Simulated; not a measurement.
# ScZn3Pt: one candidate structure, part 2 of 3

Aim: relax ScZn3Pt from this start, hexagonal perovskite (2H) type (P6_3/mmc, No. 194), and see where it ends.

DFT PBE, scalar-relativistic, plane waves, PAW.

### 3 A loose first relaxation

input.yaml reads:

```yaml
crystal:
  lattice:
    - [5.9515134901, 0.0, 0.0]
    - [-2.9757567451, 5.1541618734, 0.0]
    - [0.0, 0.0, 5.0846855928]
  atoms:
    - { symbol: Sc, position: [0.3333333333, 0.6666666667, 0.75] }
    - { symbol: Sc, position: [0.6666666667, 0.3333333333, 0.25] }
    - { symbol: Zn, position: [0.146, 0.2919999999, 0.25] }
    - { symbol: Zn, position: [0.854, 0.146, 0.75] }
    - { symbol: Zn, position: [0.854, 0.7080000001, 0.75] }
    - { symbol: Zn, position: [0.146, 0.854, 0.25] }
    - { symbol: Zn, position: [0.7080000001, 0.854, 0.25] }
    - { symbol: Zn, position: [0.2919999999, 0.146, 0.75] }
    - { symbol: Pt, position: [0.0, 0.0, 0.5] }
    - { symbol: Pt, position: [0.0, 0.0, 0.0] }
basis:
  ecutwfc: 420
kpoints:
  mp_grid: { grid: [3, 3, 4] }
hamiltonian:
  xc: pbe
scf:
  occupations: { method: gaussian, width: 0.1 }
  lower_state_search: "off"
output:
  forces: true
  stress: true
  eigenvalues: true
relax:
  adjacent_minimum: "off"
  f_tol: 0.04
  max_steps: 70
  cell: { stress_tol: 0.4 }
```

Launch:

```
dft run input.yaml --threads 1 --pin off --max-ram 2560MiB --backend cpu --events-out ev --progress --plain --runs-dir out
```

What it wrote:

```text
Warning: RAYON_NUM_THREADS=1 ignored (pool sized by the plan → 1); use --threads N
Engine: dft, x86_64-unknown-linux-gnu
Pseudopotentials: kind: paw
Pseudopotential: Sc, paw, valence charge 11, recommended cutoff 420 eV (normal), Sc.paw
Pseudopotential: Zn, paw, valence charge 12, recommended cutoff 420 eV (normal), Zn.paw
Pseudopotential: Pt, paw, valence charge 18, recommended cutoff 420 eV (normal), Pt.paw
Functional definition: PBE
  parameter kappa = 0.804
  parameter beta = 0.06672455060314922
  exchange = pbe_x(kappa = kappa, mu = beta*pi^2/3)
  correlation = pbe_c(beta = beta)
Crystal: 10 atoms, lattice volume = 155.973 Å³
Basis set: ecut = 420 eV, 3053 PW (Γ), exchange–correlation on 80×80×72 points (8 copies of the dense FFT grid, shifted against one another)
Bands: 78, of which v1, the nominal top of the filled ones, is band 65 counted from 1 (64 counted from 0)
Symmetry: 24 space group operations
Space group: P63/mmc (ITA 194), of the structure as read, at distance tolerance 5.4e-5 Å
k-points: 9 of 36
Non-local potential: Sc, projectors of the file, l = 0: 3, l = 1: 2, l = 2: 3, l = 3: 1
Non-local potential: Zn, projectors of the file, l = 0: 2, l = 1: 2, l = 2: 3, l = 3: 1
Non-local potential: Pt, projectors of the file, l = 0: 3, l = 1: 2, l = 2: 2, l = 3: 1
PAW form: soft (Blöchl's): semilocal exchange-correlation on the pseudo side does not see the compensation charge
PAW one-centre angular grid: Sc, 590 points (default); XC on 64 Gauss nodes
PAW one-centre angular grid: Zn, 590 points (default); XC on 64 Gauss nodes
PAW one-centre angular grid: Pt, 590 points (default); XC on 64 Gauss nodes
Initial density: superposition of atomic densities (neutral atoms: chi_scale 0, normalization atom), corrected by the library's trained network
Initial wavefunctions: pseudopotential atomic-orbital guess
Functional: x = pbe(κ = 0.804, μ = 0.2195149727645171), c = pbe(β = 0.06672455060314922)
SCF iter   1: F=—  HF=-49202.165067 eV  |F-HF|=—  |Δ(HF+E_count)|=         —  Δρ=7.49e-3  dr2=7.70e-2  ethr=1.77e-3  ⟨swp⟩=5.8  Hψ=2734  notcnv=0  defer=2
preconditioner: auto → Kerker (q_TF=auto, 2.647 Å⁻¹)  [metal: Δε(μ)=0.029 eV  Ē_g=11.646 eV  σ=0.100 eV  W_gap=0.16  n_scr=46 (ndim 8)  ℏωp=31.2 eV  f_vac=0.000  D(μ)=4.60/eV (n_scr^D=26)]
SCF iter   2: F=—  HF=-49202.175064 eV  |F-HF|=—  |Δ(HF+E_count)|=   1.00e-2  Δρ=3.70e-3  dr2=1.85e-2  ethr=5.92e-5  ⟨swp⟩=2.1  Hψ=1164  notcnv=0  defer=2
SCF iter   3: F=—  HF=-49202.171115 eV  |F-HF|=—  |Δ(HF+E_count)|=   3.95e-3  Δρ=2.00e-3  dr2=5.47e-3  ethr=1.42e-5  ⟨swp⟩=2.0  Hψ=1023  notcnv=0  defer=2
SCF iter   4: F=—  HF=-49202.170316 eV  |F-HF|=—  |Δ(HF+E_count)|=   7.99e-4  Δρ=7.29e-4  dr2=7.68e-4  ethr=4.21e-6  ⟨swp⟩=2.0  Hψ=1093  notcnv=0  defer=2
SCF iter   5: F=—  HF=-49202.170394 eV  |F-HF|=—  |Δ(HF+E_count)|=   7.86e-5  Δρ=2.12e-4  dr2=1.12e-4  ethr=5.91e-7  ⟨swp⟩=2.7  Hψ=1208  notcnv=0  defer=2
SCF iter   6: F=—  HF=-49202.170389 eV  |F-HF|=—  |Δ(HF+E_count)|=   4.98e-6  Δρ=4.88e-5  dr2=1.02e-5  ethr=8.63e-8  ⟨swp⟩=2.0  Hψ=1161  notcnv=0  defer=2
SCF iter   7: F=—  HF=-49202.170305 eV  |F-HF|=—  |Δ(HF+E_count)|=   8.43e-5  Δρ=2.47e-5  dr2=1.70e-6  ethr=7.82e-9  ⟨swp⟩=2.0  Hψ=1016  notcnv=0  defer=2
SCF iter   8: F=-49202.170305 eV  HF=-49202.170305 eV  |F-HF|=1.05e-8  |Δ(HF+E_count)|=   3.75e-7  Δρ=4.52e-6  dr2=3.14e-8  ethr=7.69e-11  ⟨swp⟩=8.0  Hψ=3318  notcnv=0
SCF 1 converged in 8 iterations: F = -49202.170305 eV  dr2 = 3.14e-8
relax step   1: F+E_penalty+E_count = -49202.17030456 eV  Δ(F+E_penalty+E_count) = +0.000e0 eV  max|allowed force component| = 2.220e1 eV/Å  Δτ_max = 0.0000 Å  P = +112.931 GPa  Ω = 155.973 Å³  (8 SCF iters, dr2 threshold 1.00e-7 eV, accepted)
Crystal: 10 atoms, lattice volume = 171.489 Å³
Basis set: ecut = 420 eV, 3359 PW (Γ), exchange–correlation on 80×80×72 points (8 copies of the dense FFT grid, shifted against one another)
Initial density: handed on by an earlier stage of this run
Initial wavefunctions: those handed on with the density
iter 1 solved again at ethr=6.34e-4 eV; its pass at ethr=3.10e-3 eV (dr2=8.24e-1 eV) is discarded
SCF iter   1: F=—  HF=-49225.840275 eV  |F-HF|=—  |Δ(HF+E_count)|=         —  Δρ=2.24e-2  dr2=8.30e-1  ethr=6.34e-4  ⟨swp⟩=1.1  Hψ=3665  notcnv=0
preconditioner: auto → Resta (q_TF=auto, 2.605 Å⁻¹)  ε∞=8.3  [insulator: Δε(μ)=0.157 eV  Ē_g=10.970 eV  σ=0.100 eV  W_gap=0.61  n_scr=46 (ndim 8)  ℏωp=29.7 eV  f_vac=0.000  D(μ)=3.23/eV (n_scr^D=20)  ε∞_Penn≈8.3]
SCF iter   2: F=—  HF=-49225.678959 eV  |F-HF|=—  |Δ(HF+E_count)|=   1.61e-1  Δρ=9.45e-3  dr2=1.52e-1  ethr=6.34e-4  ⟨swp⟩=2.0  Hψ=927  notcnv=0
SCF iter   3: F=—  HF=-49225.649863 eV  |F-HF|=—  |Δ(HF+E_count)|=   2.91e-2  Δρ=2.12e-3  dr2=1.10e-2  ethr=1.17e-4  ⟨swp⟩=2.0  Hψ=1269  notcnv=0
SCF iter   4: F=—  HF=-49225.650848 eV  |F-HF|=—  |Δ(HF+E_count)|=   9.85e-4  Δρ=1.93e-3  dr2=3.25e-3  ethr=8.42e-6  ⟨swp⟩=2.0  Hψ=1147  notcnv=0
SCF iter   5: F=—  HF=-49225.650620 eV  |F-HF|=—  |Δ(HF+E_count)|=   2.28e-4  Δρ=4.76e-4  dr2=3.40e-4  ethr=2.50e-6  ⟨swp⟩=2.0  Hψ=1127  notcnv=0
SCF iter   6: F=—  HF=-49225.650507 eV  |F-HF|=—  |Δ(HF+E_count)|=   1.13e-4  Δρ=2.28e-4  dr2=8.53e-5  ethr=2.61e-7  ⟨swp⟩=2.0  Hψ=1227  notcnv=0
SCF iter   7: F=—  HF=-49225.650493 eV  |F-HF|=—  |Δ(HF+E_count)|=   1.38e-5  Δρ=7.35e-5  dr2=1.04e-5  ethr=6.56e-8  ⟨swp⟩=2.6  Hψ=1115  notcnv=0
SCF iter   8: F=-49225.650492 eV  HF=-49225.650492 eV  |F-HF|=4.91e-8  |Δ(HF+E_count)|=   1.23e-6  Δρ=7.35e-6  dr2=1.36e-7  ethr=7.69e-10  ⟨swp⟩=9.0  Hψ=3796  notcnv=0
SCF 2 converged in 8 iterations: F = -49225.650492 eV  dr2 = 1.36e-7
relax step   2: F+E_penalty+E_count = -49225.65049219 eV  Δ(F+E_penalty+E_count) = -2.348e1 eV  max|allowed force component| = 8.917e0 eV/Å  Δτ_max = 0.1830 Å  P = +36.259 GPa  Ω = 171.489 Å³  energy of the carried Pulay correction = -1.998e-2 eV  (8 SCF iters, dr2 threshold 1.00e-6 eV, accepted)
Crystal: 10 atoms, lattice volume = 168.468 Å³
Basis set: ecut = 420 eV, 3299 PW (Γ), exchange–correlation on 80×80×72 points (8 copies of the dense FFT grid, shifted against one another)
iter 1 solved again at ethr=2.82e-4 eV; its pass at ethr=3.10e-3 eV (dr2=3.67e-1 eV) is discarded
SCF iter   1: F=—  HF=-49232.590234 eV  |F-HF|=—  |Δ(HF+E_count)|=         —  Δρ=1.26e-2  dr2=3.71e-1  ethr=2.82e-4  ⟨swp⟩=1.2  Hψ=3291  notcnv=0
preconditioner: auto → Resta (q_TF=auto, 2.613 Å⁻¹)  ε∞=9.3  [insulator: Δε(μ)=0.126 eV  Ē_g=10.410 eV  σ=0.100 eV  W_gap=0.63  n_scr=46 (ndim 8)  ℏωp=30.0 eV  f_vac=0.000  D(μ)=4.53/eV (n_scr^D=26)  ε∞_Penn≈9.3]
SCF iter   2: F=—  HF=-49232.546359 eV  |F-HF|=—  |Δ(HF+E_count)|=   4.39e-2  Δρ=6.39e-3  dr2=9.44e-2  ethr=2.82e-4  ⟨swp⟩=1.3  Hψ=706  notcnv=0
SCF iter   3: F=—  HF=-49232.539452 eV  |F-HF|=—  |Δ(HF+E_count)|=   6.91e-3  Δρ=3.00e-3  dr2=9.56e-3  ethr=7.26e-5  ⟨swp⟩=2.0  Hψ=1145  notcnv=0
SCF iter   4: F=—  HF=-49232.534960 eV  |F-HF|=—  |Δ(HF+E_count)|=   4.49e-3  Δρ=8.58e-4  dr2=1.30e-3  ethr=7.35e-6  ⟨swp⟩=2.0  Hψ=1169  notcnv=0
SCF iter   5: F=—  HF=-49232.534847 eV  |F-HF|=—  |Δ(HF+E_count)|=   1.14e-4  Δρ=2.83e-4  dr2=1.21e-4  ethr=1.00e-6  ⟨swp⟩=2.0  Hψ=1215  notcnv=0
SCF iter   6: F=—  HF=-49232.534724 eV  |F-HF|=—  |Δ(HF+E_count)|=   1.23e-4  Δρ=6.64e-5  dr2=8.47e-6  ethr=9.34e-8  ⟨swp⟩=2.0  Hψ=1215  notcnv=0
SCF iter   7: F=-49232.534721 eV  HF=-49232.534722 eV  |F-HF|=1.00e-6  |Δ(HF+E_count)|=   1.81e-6  Δρ=1.76e-5  dr2=6.52e-7  ethr=7.69e-10  ⟨swp⟩=9.4  Hψ=3388  notcnv=0
SCF 3 converged in 7 iterations: F = -49232.534721 eV  dr2 = 6.52e-7
relax step   3: F+E_penalty+E_count = -49232.53472072 eV  Δ(F+E_penalty+E_count) = -6.884e0 eV  max|allowed force component| = 3.929e0 eV/Å  Δτ_max = 0.1945 Å  P = +17.177 GPa  Ω = 168.468 Å³  energy of the carried Pulay correction = -1.624e-2 eV  (7 SCF iters, dr2 threshold 1.00e-6 eV, accepted)
[... 13 lines left out ...]
relax step   4: F+E_penalty+E_count = -49234.54310834 eV  Δ(F+E_penalty+E_count) = -2.008e0 eV  max|allowed force component| = 1.700e0 eV/Å  Δτ_max = 0.0773 Å  P = +3.854 GPa  Ω = 177.528 Å³  energy of the carried Pulay correction = -2.725e-2 eV  (8 SCF iters, dr2 threshold 1.00e-6 eV, accepted)
[... 12 lines left out ...]
relax step   5: F+E_penalty+E_count = -49235.00426080 eV  Δ(F+E_penalty+E_count) = -4.612e-1 eV  max|allowed force component| = 1.809e-1 eV/Å  Δτ_max = 0.0734 Å  P = -1.743 GPa  Ω = 182.375 Å³  energy of the carried Pulay correction = -3.290e-2 eV  (7 SCF iters, dr2 threshold 1.00e-6 eV, accepted)
[... 11 lines left out ...]
relax step   6: F+E_penalty+E_count = -49235.02805606 eV  Δ(F+E_penalty+E_count) = -2.380e-2 eV  max|allowed force component| = 6.011e-2 eV/Å  Δτ_max = 0.0090 Å  P = -0.891 GPa  Ω = 180.421 Å³  energy of the carried Pulay correction = -3.064e-2 eV  (7 SCF iters, dr2 threshold 1.00e-6 eV, accepted)
[... 12 lines left out ...]
relax step   7: F+E_penalty+E_count = -49235.03817055 eV  Δ(F+E_penalty+E_count) = -1.011e-2 eV  max|allowed force component| = 2.034e-2 eV/Å  Δτ_max = 0.0056 Å  P = -0.037 GPa  Ω = 178.599 Å³  energy of the carried Pulay correction = -2.851e-2 eV  (7 SCF iters, dr2 threshold 1.00e-6 eV, accepted)
Basis set: ecut = 420 eV, 3481 PW (Γ), exchange–correlation on 90×90×80 points (8 copies of the dense FFT grid, shifted against one another)
Initial wavefunctions: pseudopotential atomic-orbital guess (no wavefunctions were taken with the density)
iter 1 solved again at ethr=1.51e-7 eV; its pass at ethr=3.10e-3 eV (dr2=1.96e-4 eV) is discarded
SCF iter   1: F=—  HF=-49235.043345 eV  |F-HF|=—  |Δ(HF+E_count)|=         —  Δρ=1.18e-3  dr2=7.80e-5  ethr=1.51e-7  ⟨swp⟩=3.0  Hψ=4156  notcnv=0
preconditioner: auto → Kerker (q_TF=auto, 2.588 Å⁻¹)  [metal: Δε(μ)=0.138 eV  Ē_g=10.073 eV  σ=0.100 eV  W_gap=0.48  n_scr=46 (ndim 8)  ℏωp=29.1 eV  f_vac=0.000  D(μ)=4.83/eV (n_scr^D=26)]
SCF iter   2: F=—  HF=-49235.050897 eV  |F-HF|=—  |Δ(HF+E_count)|=   7.55e-3  Δρ=6.19e-4  dr2=4.60e-5  ethr=6.00e-8  ⟨swp⟩=2.0  Hψ=1069  notcnv=0
SCF iter   3: F=—  HF=-49235.053367 eV  |F-HF|=—  |Δ(HF+E_count)|=   2.47e-3  Δρ=1.17e-4  dr2=2.41e-6  ethr=3.54e-8  ⟨swp⟩=2.0  Hψ=1126  notcnv=0
SCF iter   4: F=—  HF=-49235.053480 eV  |F-HF|=—  |Δ(HF+E_count)|=   1.13e-4  Δρ=1.73e-5  dr2=2.46e-7  ethr=1.85e-9  ⟨swp⟩=2.0  Hψ=1140  notcnv=0
SCF iter   5: F=—  HF=-49235.053481 eV  |F-HF|=—  |Δ(HF+E_count)|=   1.28e-6  Δρ=6.59e-6  dr2=4.07e-8  ethr=1.90e-10  ⟨swp⟩=2.0  Hψ=1140  notcnv=0
SCF iter   6: F=-49235.053481 eV  HF=-49235.053481 eV  |F-HF|=1.06e-8  |Δ(HF+E_count)|=   1.50e-7  Δρ=1.80e-6  dr2=4.14e-9  ethr=4.92e-12  ⟨swp⟩=2.6  Hψ=2571  notcnv=0
SCF 8 converged in 6 iterations: F = -49235.053481 eV  dr2 = 4.14e-9
relax step   8: F+E_penalty+E_count = -49235.05348137 eV  Δ(F+E_penalty+E_count) = -1.531e-2 eV  max|allowed force component| = 1.970e-2 eV/Å  Δτ_max = 0.0000 Å  P = -0.114 GPa  Ω = 178.599 Å³  stress off target by 1.75e-1 GPa  SCF on the basis re-selected at this cell (its energy is not comparable with the rows above)  (6 SCF iters)
basis re-selected at this cell: Δ(F+E_penalty+E_count) = -1.531e-2 eV, ΔP = -0.077 GPa vs the last step (what re-selecting the basis moved, of the pressure what is left beyond the Pulay correction that the steps carried, after the strain that the cell walked since its last selection, with what the two solves' SCF thresholds leave and, on support functions, any second-order correction that the steps lacked; it is no measure of the basis error at this ecutwfc). The dense FFT grid was sized anew with the basis: this SCF ran on 45×45×40 points, the steps before it on 40×40×36, so part of this shift can come from that change (see relax.cell in the input reference). This SCF's stress stands 1.75e-1 GPa from its target on what of the cell is left free (relax.cell.stress_tol is 4.00e-1 GPa) and its largest allowed force component is 1.97e-2 eV/Å (relax.f_tol is 4.00e-2 eV/Å): within both
SCF converged after 6 iterations
Free energy (F): -49235.053481 eV
Harris-Foulkes:  -49235.053481 eV  (|F-HF|=1.06e-8)
Internal energy: -49235.029304 eV  (E = F + TS)
E sigma→0 (E₀):  -49235.041393 eV
Entropy (-TS):   -0.024177 eV (-2.418 meV/atom)
Fermi energy:    11.924228 eV
--- Per-component energies (eV) ---
  E_band       = -584.710897
  E_kinetic    = 2583.927525
  E_local      = -16347.607798  (includes V_loc(G=0)·N_el)
  E_nonlocal   = 4223.004741
  E_hartree    = 6644.764565
  E_xc         = -1560.948830
  E_vxc        = -1182.660575  (∫ρ·V_xc dr)
  E_paw        = -31762.485320  (= ΣΔE_a)
  E_vpaw       = -3150.906326  (= ΣTr[D̂ρ^β])
  E_aug_tail   = -0.001796  (compensation charges beyond the density's cutoff)
  E_ewald      = -13015.682391
  E_smearing   = -0.024177  (= −TS)
  E_closure    = 0.000000  (closes the sum)
  Σ components = -49235.053481   (vs F -49235.053481, Δ=0.00e0)
--- Forces (eV/Å), atoms counted from 1 ---
  atom   1  Sc     0.00000000     0.00000000     0.00000000
  atom   2  Sc    -0.00000000    -0.00000000    -0.00000000
  atom   3  Zn     0.00000000    -0.01969860     0.00000000
  atom   4  Zn     0.01705949    -0.00984930    -0.00000000
  atom   5  Zn    -0.00000000     0.01969860    -0.00000000
  atom   6  Zn    -0.01705949     0.00984930     0.00000000
  atom   7  Zn     0.01705949     0.00984930     0.00000000
  atom   8  Zn    -0.01705949    -0.00984930    -0.00000000
  atom   9  Pt    -0.00000000     0.00000000     0.00000000
  atom  10  Pt    -0.00000000     0.00000000     0.00000000
  max |Σ_I F_I| component: 1.21e-17 eV/Å
--- Stress (GPa, compression-positive) ---
       -0.174999       0.000000       0.000000
        0.000000      -0.174999      -0.000000
        0.000000      -0.000000       0.007284
  P = ⅓ Tr σ = -0.1142 GPa (-1.142 kbar)
--- Band table (eV; the first three rows and the last of 9) ---
  k-point 0: bands = ["-86.4810", "-86.4661", "-40.9374", "-40.6998", "-40.6998", "-40.6697", "-40.6697", "-40.6285", "-38.4376", "-38.4369", "-17.0556", "-17.0489", "-17.0409", "-17.0409", "-17.0354", "-17.0354", "2.7009", "3.9832", "4.2156", "4.2156", "4.2224", "4.2489", "4.4192", "4.4192", "4.5190", "4.5225", "4.6100", "4.6100", "4.6690", "4.7298", "4.7298", "4.7449", "4.7449", "4.7574", "4.7574", "4.9123", "4.9123", "4.9473", "5.0214", "5.0214", "5.0318", "5.0318", "5.0688", "5.0688", "5.1282", "5.2863", "5.3230", "6.2430", "6.7770", "6.7770", "7.0352", "7.8551", "7.8551", "8.0053", "8.7551", "8.7551", "9.0852", "9.1401", "9.1401", "10.3812", "10.3812", "10.8601", "11.1067", "11.1067", "12.3948", "12.3948", "12.5503", "12.5503", "12.5886", "13.3842", "13.3842", "13.5721", "13.7888", "13.7888", "14.4876", "14.6491", "14.6491", "14.9824"]
  k-point 1: bands = ["-86.4788", "-86.4683", "-40.8928", "-40.6954", "-40.6954", "-40.6744", "-40.6741", "-40.6741", "-38.4375", "-38.4370", "-17.0551", "-17.0504", "-17.0401", "-17.0401", "-17.0361", "-17.0361", "3.0056", "3.9034", "4.2481", "4.2564", "4.2564", "4.3548", "4.3980", "4.3980", "4.4559", "4.5489", "4.6108", "4.6108", "4.6828", "4.6851", "4.6851", "4.7618", "4.7618", "4.7766", "4.7766", "4.9194", "4.9194", "4.9706", "5.0061", "5.0061", "5.0450", "5.0450", "5.0538", "5.0538", "5.0965", "5.2959", "5.3199", "6.1300", "6.7296", "6.9932", "6.9932", "8.0321", "8.0321", "8.2730", "8.2730", "8.5404", "9.0344", "9.0344", "9.2756", "9.9788", "10.6102", "10.6102", "11.0679", "11.0679", "12.1315", "12.1315", "12.4093", "12.4093", "12.5934", "12.8702", "13.5524", "13.5524", "13.6580", "13.6580", "14.3217", "14.4296", "14.8309", "14.8309"]
  k-point 2: bands = ["-86.4735", "-86.4735", "-40.7843", "-40.7843", "-40.6848", "-40.6848", "-40.6848", "-40.6848", "-38.4373", "-38.4373", "-17.0533", "-17.0533", "-17.0380", "-17.0380", "-17.0380", "-17.0380", "3.6032", "3.6032", "4.3158", "4.3158", "4.3375", "4.3375", "4.3375", "4.3375", "4.5759", "4.5759", "4.6357", "4.6357", "4.6357", "4.6357", "4.7762", "4.7762", "4.7762", "4.7762", "4.9409", "4.9409", "4.9409", "4.9409", "4.9858", "4.9858", "5.0300", "5.0300", "5.0694", "5.0694", "5.0694", "5.0694", "5.3106", "5.3106", "7.5501", "7.5501", "7.5501", "7.5501", "8.1374", "8.1374", "8.5140", "8.5140", "8.5140", "8.5140", "9.2790", "9.2790", "10.9638", "10.9638", "10.9638", "10.9638", "12.0617", "12.0617", "12.0812", "12.0812", "12.0812", "12.0812", "13.5624", "13.5624", "13.5624", "13.5624", "14.2488", "14.2488", "15.0554", "15.0554"]
  k-point 8: bands = ["-86.4735", "-86.4735", "-40.7843", "-40.7843", "-40.6848", "-40.6848", "-40.6848", "-40.6848", "-38.4373", "-38.4373", "-17.0543", "-17.0543", "-17.0384", "-17.0384", "-17.0374", "-17.0374", "3.9546", "3.9546", "4.3197", "4.3197", "4.3858", "4.3858", "4.4600", "4.4600", "4.5695", "4.5695", "4.5822", "4.5822", "4.6670", "4.6670", "4.7931", "4.7931", "4.8210", "4.8210", "4.8367", "4.8367", "4.8841", "4.8841", "4.9028", "4.9028", "4.9789", "4.9789", "5.0730", "5.0730", "5.1125", "5.1125", "6.0042", "6.0042", "6.2362", "6.2362", "6.9549", "6.9549", "8.2685", "8.2685", "8.5737", "8.5737", "8.6359", "8.6359", "8.9347", "8.9347", "9.7182", "9.7182", "11.3403", "11.3403", "12.4094", "12.4094", "12.5334", "12.5334", "13.3879", "13.3879", "13.4611", "13.4611", "13.9450", "13.9450", "15.0559", "15.0559", "15.1051", "15.1051"]
--- Relaxed structure (7 steps of the walk, 7 accepted, 1 SCFs on fresh bases) ---
  F+E_penalty+E_count = -49235.05348137 eV   max|allowed force component| = 1.970e-2 eV/Å   (the final SCF, on the basis selected at the relaxed cell)
  cell:  # Å, volume = 178.5985 Å³
    - [6.154973496404456, 2.9854336794772556e-11, -6.565561280741437e-34]
    - [-3.0774867482280825, 5.33036340749126, 5.088451683533526e-34]
    - [-5.609298358878009e-34, 1.7813312355896382e-34, 5.443708335848305]
  atoms:
    - { symbol: Sc, position: [0.3333333333333334, 0.6666666666666669, 0.75] }
    - { symbol: Sc, position: [0.6666666666666667, 0.33333333333333337, 0.24999999999999997] }
    - { symbol: Zn, position: [0.1986542082422858, 0.3973084164845716, 0.24999999999999997] }
    - { symbol: Zn, position: [0.8013457917577143, 0.19865420824228575, 0.75] }
    - { symbol: Zn, position: [0.8013457917577143, 0.6026915835154285, 0.75] }
    - { symbol: Zn, position: [0.19865420824228586, 0.8013457917577143, 0.24999999999999997] }
    - { symbol: Zn, position: [0.6026915835154285, 0.8013457917577146, 0.24999999999999997] }
    - { symbol: Zn, position: [0.3973084164845715, 0.1986542082422858, 0.75] }
    - { symbol: Pt, position: [-2.4634796846949753e-18, -2.1287895597821307e-18, 0.49999999999999994] }
    - { symbol: Pt, position: [-2.4634796846949753e-18, -2.1287895597821303e-18, 4.545248454569663e-35] }
```

Wall time 40 s (1 thread of Intel Xeon 6975P-C (Granite Rapids), shared host); peak memory 0.59 GiB.

Step by step:

```
step  E - E(step 1) (eV/cell)  largest force component (eV/Å)  pressure (GPa)  volume (Å³)
   1                   0.0000                         22.2026          112.93       155.97
   2                 -23.4802                          8.9170           36.26       171.49
   3                 -30.3644                          3.9289           17.18       168.47
   4                 -32.3728                          1.7003            3.85       177.53
   5                 -32.8340                          0.1809           -1.74       182.38
   6                 -32.8578                          0.0601           -0.89       180.42
   7                 -32.8679                          0.0203           -0.04       178.60
   8                 -32.8832                          0.0197           -0.11       178.60
```

Step 1 is the start. Step 8 repeats the geometry before it on a plane-wave basis chosen anew for that cell, so its energy need not be comparable with the rows above.

|  | before | after | change |
| --- | --- | --- | --- |
| a (Å) | 5.952 | 6.155 | +3.4 % |
| b (Å) | 5.952 | 6.155 | +3.4 % |
| c (Å) | 5.085 | 5.444 | +7.1 % |
| volume (Å³/atom) | 15.60 | 17.86 | +14.5 % |
| shortest distance (Å) | 1.970 | 2.487 | +26.2 % |
| space group (0.01 Å) | P6_3/mmc | P6_3/mmc | same |

Forces and stress were held to the start's 24 operations: a distortion of lower symmetry was not tested.

(Continued in part 3 of 3.)
